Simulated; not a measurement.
# Mg2V: one candidate structure, part 2 of 2

Aim: relax Mg2V from this start, fluorite type (Fm-3m, No. 225), and see where it ends.

DFT PBE, scalar-relativistic, plane waves, PAW.

### Step 4. The relaxation

input.yaml reads:

```yaml
crystal:
  lattice:
    - [0.0, 3.3634196353, 3.3634196353]
    - [3.3634196353, 0.0, 3.3634196353]
    - [3.3634196353, 3.3634196353, 0.0]
  atoms:
    - { symbol: Mg, position: [0.25, 0.25, 0.25] }
    - { symbol: Mg, position: [0.75, 0.75, 0.75] }
    - { symbol: V, position: [0.0, 0.0, 0.0], spin: 3.28 }
basis:
  ecutwfc: 420
kpoints:
  mp_grid: { grid: [12, 12, 12] }
hamiltonian:
  xc: pbe
scf:
  occupations: { method: gaussian, width: 0.1 }
output:
  forces: true
  stress: true
  eigenvalues: true
  populations: true
magnetization:
  spin_polarized: true
relax:
  adjacent_minimum: "off"
  f_tol: 0.01
  max_steps: 80
  cell: { stress_tol: 0.05 }
```

Launch:

```bash
> dft run input.yaml --threads 1 --pin off --max-ram 2560MiB --backend cpu --events-out ev --progress --plain --runs-dir out
```

The program printed, cut to the lines that bear on the results:

```text
Warning: where an SCF of this run starts from atoms to list the orders of its open shells, V (site 2, from 0) starts with 3.00 μB on its 3d shell, in the place of the 3.28 μB that the deck gives it: its open shells can hold no more by Hund's first rule. To start from spheres of the given [...]
Warning: RAYON_NUM_THREADS=1 ignored (pool sized by the plan → 1); use --threads N
[...]
Pseudopotentials: kind: paw
Pseudopotential: Mg, paw, valence charge 10, recommended cutoff 420 eV (normal), Mg.paw
Pseudopotential: V, paw, valence charge 13, recommended cutoff 420 eV (normal), V.paw
Functional definition: PBE
[...]
Crystal: 3 atoms, lattice volume = 76.098 Å³
Basis set: ecut = 420 eV, 1459 PW (Γ), exchange–correlation on 64×64×64 points (8 copies of the dense FFT grid, shifted against one another)
Bands: 23, of which v1, the nominal top of the filled ones, is band 17 counted from 1 (16 counted from 0)
Symmetry: 48 space group operations
Space group: Fm-3m (ITA 225), of the structure as read, at distance tolerance 4.2e-5 Å
[...]
--- Stress (GPa, compression-positive) ---
        0.016887       0.000000       0.000000
        0.000000       0.016887       0.000000
        0.000000       0.000000       0.016887
  P = ⅓ Tr σ = 0.0169 GPa (0.169 kbar)
--- Band table (eV; the first three rows and the last of 144) ---
[... band rows left out ...]
[...]
--- Relaxed structure (2 steps of the walk, 2 accepted, 1 SCFs on fresh bases) ---
  F+E_penalty+E_count = -6757.34801928 eV   max|allowed force component| = 3.893e-17 eV/Å   (the final SCF, on the basis selected at the relaxed cell)
  cell:  # Å, volume = 76.2889 Å³
    - [-5.095372032895589e-35, 3.36622972176174, 3.36622972176174]
    - [3.36622972176174, 1.528611609868677e-34, 3.36622972176174]
    - [3.36622972176174, 3.36622972176174, 1.528611609868677e-34]
  atoms:
    - { symbol: Mg, position: [0.25, 0.25, 0.25] }
    - { symbol: Mg, position: [0.7500000000000001, 0.7500000000000001, 0.7500000000000001] }
    - { symbol: V, position: [-8.052337436190831e-36, 1.2824092953933544e-35, -9.642922608771734e-36] }
--- Löwdin populations: 3 sites ---
  site symbol       q [e]    m [muB]
     0     Mg      9.3568    -0.0580
     1     Mg      9.3568    -0.0580
     2      V     13.4337     3.8363
  spilling = 0.025841 (of n_electrons = 33.000000)
```

Wall time 22 s (1 thread of Intel Xeon 6975P-C (Granite Rapids), shared host); peak memory 0.53 GiB.

The steps of the relaxation:

```
step  energy from step 1 (eV/cell)  largest force component (eV/Å)  pressure (GPa)  volume (Å³)
   1                        0.0000                          0.0000            0.10        76.10
   2                       -0.0001                          0.0000            0.02        76.29
   3                       -0.0001                          0.0000            0.02        76.29
```

Step 1 is the start. Step 3 repeats the geometry before it on a plane-wave basis chosen anew for that cell, so its energy need not be comparable with the rows above.

Lengths and angles in the start's conventional setting:

|  | before | after | change |
| --- | --- | --- | --- |
| a (Å) | 6.727 | 6.732 | +0.1 % |
| b (Å) | 6.727 | 6.732 | +0.1 % |
| c (Å) | 6.727 | 6.732 | +0.1 % |
| volume (Å³/atom) | 25.37 | 25.43 | +0.3 % |
| shortest distance (Å) | 2.913 | 2.915 | +0.1 % |
| space group (0.01 Å) | Fm-3m | Fm-3m | same |

Forces and stress were held to the start's 48 operations: a distortion of lower symmetry was not tested.

Per atom:

| atom | moment in the atom's sphere (μB) | Löwdin electrons |
| --- | --- | --- |
| Mg1 | 0.08 | 9.36 |
| Mg2 | 0.08 | 9.36 |
| V3 | 3.00 | 13.43 |

The Löwdin counts miss 0.85 of the 33 electrons, which the atomic orbitals do not span, so they are no charges.

### Step 5. Results

What follows sums up all 2 parts. Changes of volume or cell count from the first structure of part 1.

Formation energies count from the elements, computed with the same settings in runs not shown here.

| quantity | value |
| --- | --- |
| cell (conventional) | a = 6.732 Å, b = 6.732 Å, c = 6.732 Å, α = 90.00°, β = 90.00°, γ = 90.00° |
| space group | Fm-3m (No. 225) |
| volume | 25.43 Å³/atom |
| gap on the mesh | none (metal) |
| formation energy from the elements | +0.892 eV/atom |
| largest moment | 3.00 μB |

What this shows: The space group stayed Fm-3m, and from the first guess the volume went from 16.38 to 25.43 Å³/atom. The formation energy of +0.89 eV/atom is positive, so the elements lie lower than this structure; another structure of the compound can lie lower.
